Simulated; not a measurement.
# CsK2Pt: one candidate structure

Aim: relax CsK2Pt from this start, CaFeO2 type (P4/mmm, No. 123), and see where it ends.

Computed with an electronic-structure code (DFT PBE, scalar-relativistic, plane waves, PAW, unless a step's input says otherwise).

## 1. The system as given

The structure is tetragonal, space group P4/mmm (No. 123). Conventional cell: a = 5.769 Å, b = 5.769 Å, c = 4.974 Å, α = 90.00°, β = 90.00°, γ = 90.00°. Around K (site symmetry mmm) lie 2 Pt at 2.88 Å. Around Cs (site symmetry 4/mmm) lie 8 K at 3.81 Å. Pt (site symmetry 4/mmm) has 4 K at 2.88 Å in its first shell of neighbours.

Structure file:

```xyz
4
Lattice="5.7691 0.0000 0.0000 0.0000 5.7691 0.0000 0.0000 0.0000 4.9737" Properties=species:S:1:pos:R:3 pbc="T T T"
K     2.8846    0.0000    0.0000
K     0.0000    2.8846    0.0000
Cs    2.8846    2.8846    2.4868
Pt    0.0000    0.0000    0.0000
```

## 2. Quick check of gap, pressure and forces

input.yaml reads:

```yaml
crystal:
  lattice:
    - [5.7691239322, 0.0, 0.0]
    - [0.0, 5.7691239322, 0.0]
    - [0.0, 0.0, 4.9736802756]
  atoms:
    - { symbol: K, position: [0.5, 0.0, 0.0] }
    - { symbol: K, position: [0.0, 0.5, 0.0] }
    - { symbol: Cs, position: [0.5, 0.5, 0.5] }
    - { symbol: Pt, position: [0.0, 0.0, 0.0] }
basis:
  ecutwfc: 420
kpoints:
  mp_grid: { grid: [4, 4, 4] }
hamiltonian:
  xc: pbe
scf:
  occupations: { method: gaussian, width: 0.1 }
  lower_state_search: "off"
output:
  forces: true
  stress: true
  eigenvalues: true
```

Launch:

```bash
> dft run input.yaml --threads 1 --pin off --max-ram 2560MiB --backend cpu --events-out ev --progress --plain --runs-dir out
```

Log, cut to the lines that bear on the results:

```text
[...]
SCF converged after 7 iterations
Free energy (F): -21267.457671 eV
[...]
E sigma→0 (E₀):  -21267.453922 eV
Entropy (-TS):   -0.007497 eV (-1.874 meV/atom)
Fermi energy:    6.267533 eV
[...]
--- Forces (eV/Å), atoms counted from 1 ---
  atom   1  K     -0.00000000     0.00000000     0.00000000
  atom   2  K      0.00000000     0.00000000     0.00000000
  atom   3  Cs     0.00000000     0.00000000     0.00000000
  atom   4  Pt    -0.00000000    -0.00000000     0.00000000
[...]
--- Stress (GPa, compression-positive) ---
        3.661046       0.000000       0.000000
        0.000000       3.661046       0.000000
        0.000000       0.000000       3.033556
  P = ⅓ Tr σ = 3.4519 GPa (34.519 kbar)
--- Band table (eV; the first three rows and the last of 18) ---
  k-point 0: bands = ["-90.2797", "-44.6091", "-44.6091", "-44.4867", "-25.1119", "-25.0920", "-17.9660", "-8.7935", "-8.7935", "-8.7566", "-8.7059", "-8.5106", "-8.5106", "-4.7582", "-4.7582", "-4.7256", "2.9346", "4.2768", "4.3970", "4.7243", "4.7599", "4.7599", "5.8700", "7.0469", [...]
[...]
```

Wall time 5.3 s (1 thread of Arm Neoverse V1, shared host); peak memory 0.41 GiB.

The probe gives pressure 3.5 GPa, largest force 0.00 eV/Å, gap on this mesh none (metal). The gap decides the next run's mesh: 8×8×10 points.

[end of part 1 of 3]
